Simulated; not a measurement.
# C2H8AlNOSi: molecular dynamics, part 2 of 2

The plan is to follow the molecule's vibrations and see whether its bonds hold. The start is relaxed first. Runs: 336 steps of 0.5 fs under a Langevin thermostat at 1000 K; 400 steps of 1 fs at constant energy, with velocities drawn for 300 K. SMILES of the start: CN1C[SiH]1[O][AlH2].

RKS PBE0-D4/STO-3G. The steps go on from the part before.

## Step 8: Snapshots as a file

Extended XYZ, with forces in eV/Å:

```xyz
14
time_fs=24.0 T=768 dE=0.7121
C     0.244   -2.061    0.022    0.330   -0.955   -1.867
N    -0.138   -0.613    0.267    0.799   -0.212   -1.085
C     1.190    0.141    0.400    0.408    2.110    0.000
Si    0.100    0.712   -1.014    0.542   -1.452    2.332
O    -1.010    1.936   -0.818    0.379   -0.178   -0.840
Al   -1.440    2.266    0.765   -1.039    0.119    0.015
H     1.217   -2.207   -0.696   -2.733    0.177    1.969
H    -0.645   -2.671   -0.385    1.418    1.061    0.315
H     0.446   -2.471    1.036    0.404   -0.146   -0.464
H     1.253    0.733    1.350   -0.009   -0.369   -0.810
H     2.195   -0.294    0.179   -0.962   -0.373    0.073
H     0.367    0.359   -2.360    0.251   -0.142   -0.670
H    -2.721    3.039    0.700    0.119    0.137    0.475
H    -0.645    1.709    1.876    0.093    0.224    0.557
14
time_fs=48.0 T=988 dE=1.3233
C     0.364   -1.998    0.124   -0.433   -0.271    2.614
N    -0.095   -0.653    0.168    0.157    5.286    0.244
C     1.082    0.330    0.640    0.355   -0.762    0.451
Si    0.333    0.708   -0.965   -0.770    0.932    1.864
O    -0.648    2.096   -0.693    0.416   -1.669   -1.142
Al   -1.408    2.261    0.815   -0.798    1.953   -0.503
H     1.246   -2.150   -0.424    2.333   -0.877   -0.879
H    -0.403   -2.623   -0.217   -1.773   -1.635   -1.321
H     0.417   -2.204    1.212    1.058   -0.910   -0.379
H     0.815    0.891    1.567    0.197   -0.393   -0.779
H     2.145   -0.015    0.709   -1.053   -0.410   -0.060
H     1.101    0.543   -2.160    0.006    0.117   -0.513
H    -2.456    3.373    0.490    0.510   -1.065    0.673
H    -0.897    1.994    2.207   -0.205   -0.296   -0.269
14
time_fs=72.0 T=671 dE=1.3815
C     0.366   -1.950    0.154   -0.467    0.252   -1.192
N    -0.063   -0.519    0.228    2.010    1.728    0.055
C     1.218    0.288    0.805   -0.002   -1.028   -1.994
Si    0.535    0.797   -0.887   -0.650   -0.742    3.158
O    -0.628    1.950   -0.706   -0.643    1.478   -0.110
Al   -1.369    2.340    0.776   -0.508   -2.172    1.621
H     1.337   -2.101   -0.412   -0.426   -0.201    1.508
H    -0.368   -2.539   -0.428   -0.211    0.089    0.319
H     0.265   -2.180    1.230    1.119   -1.319   -0.366
H     1.183    0.664    1.830   -0.964    0.916   -0.074
H     2.190   -0.241    0.796   -0.396   -0.464   -0.535
H     1.007    0.690   -2.240    0.459   -0.089   -0.122
H    -2.606    3.156    0.864    0.044    0.707   -0.757
H    -1.258    1.558    2.152    0.635    0.845   -1.509
14
time_fs=96.0 T=858 dE=0.7208
C     0.246   -1.976   -0.009    1.843    0.295    0.312
N     0.084   -0.502    0.278   -0.508   -0.400   -1.145
C     1.296    0.188    0.820    1.133    0.256    1.667
Si    0.661    0.892   -0.753   -0.778   -1.820    2.022
O    -0.658    1.921   -0.775    0.681    0.366   -0.605
Al   -1.462    2.272    0.666    1.073   -0.472    1.699
H     1.205   -2.252   -0.548   -0.902    0.385    0.076
H    -0.612   -2.331   -0.588   -0.188   -0.175   -0.059
H     0.340   -2.539    0.951   -0.548    0.281   -0.304
H     1.060    0.758    1.737    0.007   -0.217    0.035
H     2.215   -0.429    1.043   -0.676    0.719   -0.922
H     1.545    0.709   -1.829    0.186    0.066   -1.247
H    -2.349    3.435    0.369   -0.393   -0.126    0.308
H    -0.955    1.696    2.084   -0.928    0.842   -1.838
14
time_fs=120.0 T=791 dE=1.2710
C     0.137   -1.936   -0.032    1.367    0.505    2.295
N     0.142   -0.465    0.244   -1.889   -0.640   -0.643
C     1.265    0.242    0.880    2.107   -1.442    2.966
Si    0.733    0.885   -0.676   -0.251    1.405   -3.428
O    -0.479    1.988   -0.878   -1.731    1.268    1.841
Al   -1.487    2.398    0.560    2.192   -1.828   -2.446
H     1.023   -2.233   -0.656   -1.083   -0.306   -0.184
H    -0.873   -2.040   -0.418   -0.131   -1.113   -1.119
H     0.199   -2.572    0.929   -0.103    1.176   -1.269
H     1.036    0.619    1.897    0.101    0.257   -0.352
H     2.137   -0.422    0.972    0.629    0.507   -0.154
H     1.497    0.985   -2.009   -0.491   -0.698    1.894
H    -2.944    2.304    0.123    0.409    0.518    0.737
H    -0.532    2.477    1.757   -1.125    0.392   -0.136
14
time_fs=144.0 T=902 dE=1.0883
C     0.089   -2.017    0.094    0.592   -0.361    1.090
N     0.037   -0.540    0.353    0.984    1.955   -0.022
C     1.402    0.111    0.975   -2.747   -1.355   -3.233
Si    0.714    0.816   -0.657    0.351   -1.204   -0.282
O    -0.379    2.062   -0.867    0.923   -0.639   -0.221
Al   -1.460    2.359    0.390   -1.266    0.776    1.291
H     0.842   -2.370   -0.627    0.028    0.109   -0.542
H    -0.903   -2.458   -0.161    0.385    0.595   -0.090
H     0.408   -2.485    1.053   -0.331    0.018   -0.235
H     1.329    0.198    2.056    0.192    0.833    0.305
H     2.206   -0.526    0.635    1.091   -0.408    0.595
H     1.522    0.577   -1.982   -1.066    0.404    2.153
H    -2.912    1.974    0.441    0.222   -0.477   -0.549
H    -1.207    3.416    1.440    0.642   -0.247   -0.259
14
time_fs=168.0 T=728 dE=1.0894
C     0.134   -2.015    0.173    1.027   -1.741    0.028
N    -0.015   -0.573    0.473    0.508    1.485    0.324
C     1.460   -0.051    0.858   -2.558    1.589   -0.750
Si    0.634    0.638   -0.707    2.168   -2.926   -1.067
O    -0.304    1.993   -0.844    1.393   -0.194   -1.101
Al   -1.419    2.273    0.347   -1.734    0.128    2.549
H     0.995   -2.237   -0.461    0.646    0.126   -0.663
H    -0.681   -2.595   -0.342   -0.134    1.103    0.980
H     0.453   -2.491    1.130   -0.938   -0.227   -0.312
H     1.380    0.730    1.661    0.383   -1.373    0.063
H     2.199   -0.869    0.996   -0.060    0.937   -0.290
H     1.321    0.078   -1.980   -1.274    1.095    1.486
H    -2.673    1.456    0.568    0.290    0.096   -0.579
H    -1.226    3.365    1.386    0.282   -0.097   -0.668
```

On run 1: Against a set 1000 K the second half averages 746 K with a spread of 124 K; 81 meV/atom has gone into potential energy, and a thermostat that acts over some 50 fs has not made it up in 168 fs. The bonding pattern survives the run.

## Step 9: Run 2

400 steps of 1 fs at constant energy, with velocities drawn for 300 K, starting from the last frame of an earlier run, with new velocities.

Input file input.yaml:

```yaml
crystal:
  periodic: [false, false, false]
  atoms:
    - { symbol: C, position_ang: [0.133877, -2.014896, 0.172643] }
    - { symbol: "N", position_ang: [-0.014504, -0.572654, 0.472832] }
    - { symbol: C, position_ang: [1.459461, -0.051317, 0.857694] }
    - { symbol: Si, position_ang: [0.633937, 0.63847, -0.707418] }
    - { symbol: O, position_ang: [-0.304519, 1.992708, -0.843642] }
    - { symbol: Al, position_ang: [-1.418961, 2.273106, 0.347106] }
    - { symbol: H, position_ang: [0.994642, -2.237406, -0.461274] }
    - { symbol: H, position_ang: [-0.680878, -2.594771, -0.342443] }
    - { symbol: H, position_ang: [0.45308, -2.491393, 1.130102] }
    - { symbol: H, position_ang: [1.380361, 0.729747, 1.660721] }
    - { symbol: H, position_ang: [2.199343, -0.868533, 0.995613] }
    - { symbol: H, position_ang: [1.320855, 0.078205, -1.979676] }
    - { symbol: H, position_ang: [-2.673426, 1.455503, 0.56803] }
    - { symbol: H, position_ang: [-1.225975, 3.365528, 1.386058] }
basis:
  gaussian: { orbitals: STO-3G }
hamiltonian:
  xc: pbe0
  dispersion: d4
md:
  timestep: 1.0
  n_steps: 400
  ensemble: nve
  temperature: 300.0
  initial_velocities: maxwell_boltzmann
  seed: 256167
scf:
  lower_state_search: "off"
```

On the command line:

```sh
dft run input.yaml --threads 1 --pin off --max-ram 2048MiB --backend cpu --events-out ev --progress --plain --runs-dir out
```

Log (excerpt; [...] marks lines left out):

```text
Warning: RAYON_NUM_THREADS=1 ignored (pool sized by the plan → 1); use --threads N
[...]
Functional definition: PBE0
[...]
654 factors; integrals over basis functions are off by at most 1.7e-5 eV
[...]
mean field -19958.58626081 eV, -733.4645166692 hartree, gradient 2.3e-6 eV, S^2 0.000000; 0 other end points of the search recorded, 0 dependent functions left out
[...]
reference -19958.58628119 eV, -733.4645174182 hartree; 31, 31 occupied and 15, 15 virtual orbitals, 654 factors
[...]
md step    51: t =    51.00 fs  T =   426.4 K  F+E_penalty+E_count = -19959.07630459 eV  E_kin = 0.661452 eV  conserved = -19958.41485263 eV  (18 SCF iters, 3 dispersion substeps)
[...]
md step    68: t =    68.00 fs  T =   413.9 K  F+E_penalty+E_count = -19959.05577200 eV  E_kin = 0.642035 eV  conserved = -19958.41373690 eV  (20 SCF iters, 3 dispersion substeps)
md step    69: t =    69.00 fs  T =   406.0 K  F+E_penalty+E_count = -19959.04209660 eV  E_kin = 0.629721 eV  conserved = -19958.41237549 eV  (20 SCF iters, 3 dispersion substeps)
```

## Step 10: The output, continued: dynamics from the last frame of an earlier run

The log, continued (excerpt; [...] marks lines left out):

```text
md step    70: t =    70.00 fs  T =   448.8 K  F+E_penalty+E_count = -19959.11416264 eV  E_kin = 0.696182 eV  conserved = -19958.41798095 eV  (20 SCF iters, 3 dispersion substeps)
[...]
md step    93: t =    93.00 fs  T =   588.7 K  F+E_penalty+E_count = -19959.33235370 eV  E_kin = 0.913125 eV  conserved = -19958.41922897 eV  (19 SCF iters, 3 dispersion substeps)
[...]
md step   139: t =   139.00 fs  T =   398.6 K  F+E_penalty+E_count = -19959.02989150 eV  E_kin = 0.618217 eV  conserved = -19958.41167500 eV  (19 SCF iters, 3 dispersion substeps)
[...]
md step   161: t =   161.00 fs  T =   541.5 K  F+E_penalty+E_count = -19959.26418232 eV  E_kin = 0.839990 eV  conserved = -19958.42419192 eV  (21 SCF iters, 3 dispersion substeps)
md step   162: t =   162.00 fs  T =   489.5 K  F+E_penalty+E_count = -19959.18056892 eV  E_kin = 0.759318 eV  conserved = -19958.42125116 eV  (20 SCF iters, 3 dispersion substeps)
```

## Step 11: More of the same log: dynamics from the last frame of an earlier run

Output, continued (excerpt; [...] marks lines left out):

```text
md step   163: t =   163.00 fs  T =   409.5 K  F+E_penalty+E_count = -19959.04933602 eV  E_kin = 0.635198 eV  conserved = -19958.41413802 eV  (20 SCF iters, 3 dispersion substeps)
[...]
md step   181: t =   181.00 fs  T =   460.3 K  F+E_penalty+E_count = -19959.13507500 eV  E_kin = 0.713997 eV  conserved = -19958.42107754 eV  (19 SCF iters, 3 dispersion substeps)
[...]
Atom 11 at     0.441849     0.090867    -1.848255 Å, force    -0.389895    -0.172980    -2.086475 eV/Å
Atom 12 at    -2.618321     1.446531    -0.467492 Å, force    -0.378360    -0.293475     0.005158 eV/Å
Atom 13 at    -1.923710     3.816438     0.580321 Å, force    -0.076875    -0.347083    -0.049753 eV/Å
Dipole moment:    -0.134268     0.093775    -0.340256 e Å
Checks for a lower state left out: stability, starts, cluster_reference, orbital_swaps, neighbouring_geometries, increment
```

Run time: 11 min. Hardware: 1 thread of an x86-64 CPU, shared host; peak memory 0.23 GiB.

## Step 12: Frames and traces

The trajectory, every 21 steps (energies from step 0):

```
time (fs)  T (K)  potential energy change (meV/atom)  total energy change (meV/atom)
      0.0    300                                 0.0                            0.00
     21.0    431                               -14.8                           -0.27
     42.0    572                               -30.8                           -0.62
     63.0    472                               -18.9                            0.15
     84.0    502                               -22.9                           -0.51
    105.0    499                               -22.2                           -0.24
    126.0    604                               -33.6                            0.09
    147.0    540                               -27.4                           -0.80
    168.0    475                               -19.6                           -0.20
    189.0    422                               -13.7                           -0.18
    210.0    640                               -38.1                           -0.40
    231.0    372                                -7.9                            0.03
    252.0    449                               -17.0                           -0.43
    273.0    555                               -28.6                           -0.34
    294.0    528                               -25.8                           -0.54
    315.0    342                                -5.0                           -0.39
    336.0    448                               -16.1                            0.32
    357.0    554                               -28.8                           -0.63
    378.0    432                               -14.6                           -0.02
    399.0    412                               -12.1                            0.28
    400.0    499                               -22.5                           -0.41
```

time (fs), T (K) and a bar:
```
      0.0        300 
     17.0        427 ##########
     35.0        360 #####
     52.0        454 ############
     70.0        449 ############
     87.0        464 #############
    104.0        465 #############
    122.0        540 ###################
    139.0        399 ########
    157.0        553 ####################
    174.0        590 #######################
    191.0        458 #############
    209.0        671 ##############################
    226.0        539 ###################
    243.0        646 ############################
    261.0        551 ####################
    278.0        466 #############
    296.0        373 ######
    313.0        391 #######
    330.0        340 ###
    348.0        346 ####
    365.0        339 ###
    383.0        356 #####
    400.0        499 ################
```

Maxima of the velocity power spectrum (cm⁻¹, relative height; resolution about 170 cm⁻¹): 230 (16), 420 (29), 690 (24), 1000 (100), 1230 (34), 1690 (36), 2630 (33), 3480 (28).

## Step 13: Snapshots as a file

Positions (Å) and forces (eV/Å):

```xyz
14
time_fs=57.0 T=559 dE=-0.4024
C     0.110   -2.065    0.168   -0.081   -0.020    0.221
N     0.091   -0.612    0.535   -0.266    0.145    0.337
C     1.499   -0.061    0.756   -0.096    0.380   -0.909
Si    0.635    0.573   -0.692   -2.589    2.546    2.359
O    -0.141    2.084   -0.669   -0.446   -0.757    0.376
Al   -1.554    2.330    0.293    1.171   -0.687   -0.671
H     0.955   -2.276   -0.491    0.033   -0.326   -1.082
H    -0.887   -2.315   -0.304    1.199   -0.182    0.580
H     0.373   -2.699    1.048   -0.975    0.306   -0.064
H     1.690    0.428    1.712    0.309   -0.073   -0.033
H     2.284   -0.628    0.280    1.104   -1.076    1.068
H     0.902    0.074   -1.931    0.866   -0.769   -2.272
H    -2.511    1.239    0.627   -0.076   -0.122   -0.042
H    -1.722    3.737    0.674   -0.153    0.637    0.134
14
time_fs=114.0 T=367 dE=-0.1063
C     0.003   -2.083    0.189    0.077    0.728    0.544
N     0.274   -0.652    0.586   -1.096   -1.542    0.373
C     1.698   -0.142    0.581    0.126    1.565    0.309
Si    0.580    0.558   -0.646   -0.344    2.416   -2.892
O    -0.076    2.120   -0.416   -0.077   -1.260    0.352
Al   -1.651    2.370    0.182    1.391    0.613   -1.131
H     0.680   -2.427   -0.597   -0.305   -0.100   -1.106
H    -1.079   -2.019   -0.074    0.657   -1.006   -0.307
H     0.189   -2.847    0.976   -0.484    0.735    0.429
H     1.760    0.531    1.439    0.876   -0.278    0.429
H     2.588   -0.725    0.398    0.287   -0.717   -0.054
H     0.760    0.520   -2.194   -0.090   -0.744    2.211
H    -2.428    1.208    0.665   -0.457   -0.074    0.274
H    -1.909    3.812   -0.200   -0.561   -0.336    0.570
14
time_fs=171.0 T=473 dE=-0.2683
C    -0.004   -2.104    0.201    1.154   -0.452   -0.717
N     0.339   -0.665    0.682   -0.235   -1.194    0.071
C     1.827   -0.241    0.466   -1.326   -0.107   -0.004
Si    0.540    0.610   -0.579    0.736    0.185    3.283
O    -0.081    2.167   -0.343    0.905   -0.991   -0.279
Al   -1.682    2.397    0.079   -2.245    0.089   -0.222
H     0.445   -2.334   -0.814   -1.051    0.578    0.318
H    -1.115   -2.273    0.223    0.911    0.379   -0.300
H     0.461   -2.971    0.763   -0.401    1.462    0.607
H     2.279    0.074    1.417   -0.032    0.370   -0.190
H     2.468   -0.981   -0.030    0.012    0.037   -0.137
H     0.694    0.025   -1.799   -0.138   -0.392   -2.717
H    -2.863    1.440   -0.182    1.119    0.056    0.161
H    -2.155    3.775    0.449    0.593   -0.019    0.126
14
time_fs=229.0 T=440 dE=-0.2185
C     0.117   -2.036    0.259    1.113   -2.369    0.089
N     0.246   -0.602    0.722    1.308    0.007    0.115
C     1.794   -0.244    0.315   -1.526   -0.743    1.202
Si    0.455    0.598   -0.621    0.525   -2.197   -1.119
O     0.002    2.083   -0.082    0.158    0.991   -0.075
Al   -1.646    2.396    0.004   -0.526    0.317    0.214
H     0.728   -2.184   -0.652   -0.802   -0.154   -0.554
H    -0.913   -2.462    0.120    0.505    1.016   -0.046
H     0.640   -2.817    0.932   -0.909    1.743   -0.107
H     2.356    0.211    1.130   -0.288    0.786    0.299
H     2.320   -1.189    0.139    0.058    0.358   -1.197
H     0.179    0.187   -2.058    0.287    0.565    1.375
H    -2.556    1.412   -0.621   -0.228   -0.348   -0.223
H    -2.179    3.644    0.632    0.325    0.030    0.027
14
time_fs=286.0 T=520 dE=-0.3527
C     0.077   -2.108    0.296   -0.023   -0.346    0.154
N     0.437   -0.732    0.612   -0.816    1.054    1.491
C     1.816   -0.303    0.318    2.493   -1.373   -0.135
Si    0.534    0.610   -0.525   -0.756   -0.181    0.229
O    -0.093    2.065   -0.144   -1.358    1.474    0.492
Al   -1.763    2.514   -0.032    2.614   -1.199    0.461
H     0.476   -2.362   -0.681   -0.259   -0.701   -1.083
H    -1.010   -2.092    0.337   -0.618   -0.702   -0.503
H     0.432   -2.921    0.971    0.075    0.835    0.281
H     2.447   -0.067    1.181   -0.107    0.595    0.256
H     2.386   -1.060   -0.268   -0.113    0.529   -0.163
H     0.356    0.318   -1.894    0.076   -0.344   -1.045
H    -2.584    1.343   -0.420   -0.788    0.119   -0.207
H    -1.917    3.793    0.711   -0.419    0.240   -0.227
14
time_fs=343.0 T=475 dE=-0.2780
C     0.097   -2.090    0.190   -0.622    1.019   -0.714
N     0.406   -0.694    0.643   -0.064   -2.059    2.218
C     1.808   -0.136    0.377    0.810   -1.265   -0.316
Si    0.426    0.527   -0.525   -0.402    1.875   -4.039
O     0.019    2.069   -0.114   -2.259    1.357    0.166
Al   -1.677    2.466   -0.029    0.282   -0.945    0.410
H     0.349   -2.257   -0.886   -0.050   -0.323    0.457
H    -0.988   -2.064    0.305   -0.623   -0.731   -0.429
H     0.450   -2.933    0.792    0.655    0.210    0.373
H     2.183    0.367    1.277    0.460   -0.175   -0.225
H     2.492   -0.847   -0.129    0.046    0.517    0.553
H     0.179    0.263   -2.027    0.471    0.052    1.890
H    -2.728    1.330   -0.051    0.844    0.623   -0.177
H    -2.155    3.872    0.235    0.451   -0.157   -0.167
14
time_fs=400.0 T=499 dE=-0.3146
C     0.148   -2.171    0.219   -0.665    1.745   -1.634
N     0.315   -0.684    0.692    0.628   -1.390    0.161
C     1.815   -0.256    0.399   -2.757    0.825   -0.103
Si    0.441    0.612   -0.571    2.023   -1.462    2.120
O    -0.084    2.161   -0.232    3.347   -1.182   -0.552
Al   -1.643    2.441    0.031   -3.019    1.486    0.601
H     0.512   -2.364   -0.837    0.268    0.139    1.141
H    -0.924   -2.403    0.138   -0.255    0.135    0.403
H     0.585   -2.895    0.920    0.382    0.247    0.130
H     2.194    0.300    1.267    0.491   -0.461   -0.027
H     2.397   -1.116    0.035    0.403    0.730   -0.108
H     0.442    0.091   -1.848   -0.390   -0.173   -2.087
H    -2.618    1.446   -0.468   -0.378   -0.293    0.005
H    -1.924    3.816    0.580   -0.077   -0.347   -0.050
```

Reading of run 2. The temperature starts at 300 K and averages 465 K in the second half, where it ranges from 267 to 720 K; the start was no minimum (force components up to 2.9 eV/Å), and the potential energy that it sheds (18 meV/atom) turns into motion, which in so few atoms is no thermal temperature. The total energy strays from its start by at most 1.09 meV/atom, 2.1 % of the mean kinetic energy, fair for a step of 1 fs. The bonds all hold.

## Step 14: Outcome

What follows sums up all 2 parts.

```
                                 quantity                                    value
                  relaxation of the start                 27 moves, 1.827 eV lower
                            run 1: length                      336 steps of 0.5 fs
  run 1: temperature, first and last step                            929 and 728 K
          run 1: temperature, second half           mean 746 K, from 405 to 1094 K
     run 1: potential energy, second half  +81 meV/atom from this run's first step
            run 1: bonds formed or broken                                        0
                            run 2: length                        400 steps of 1 fs
  run 2: temperature, first and last step                            300 and 499 K
          run 2: temperature, second half            mean 465 K, from 267 to 720 K
     run 2: potential energy, second half  -18 meV/atom from this run's first step
run 2: largest change of the total energy                            1.09 meV/atom
            run 2: bonds formed or broken                                        0
```

In words: Mean temperatures of the second halves: 746 K, 465 K. No bond formed or broke in any run. 400 fs on 14 atoms is far too short and small for converged averages. The nuclei move classically, without zero-point motion, which matters most for hydrogen. In so small a basis the energies are only a sketch.
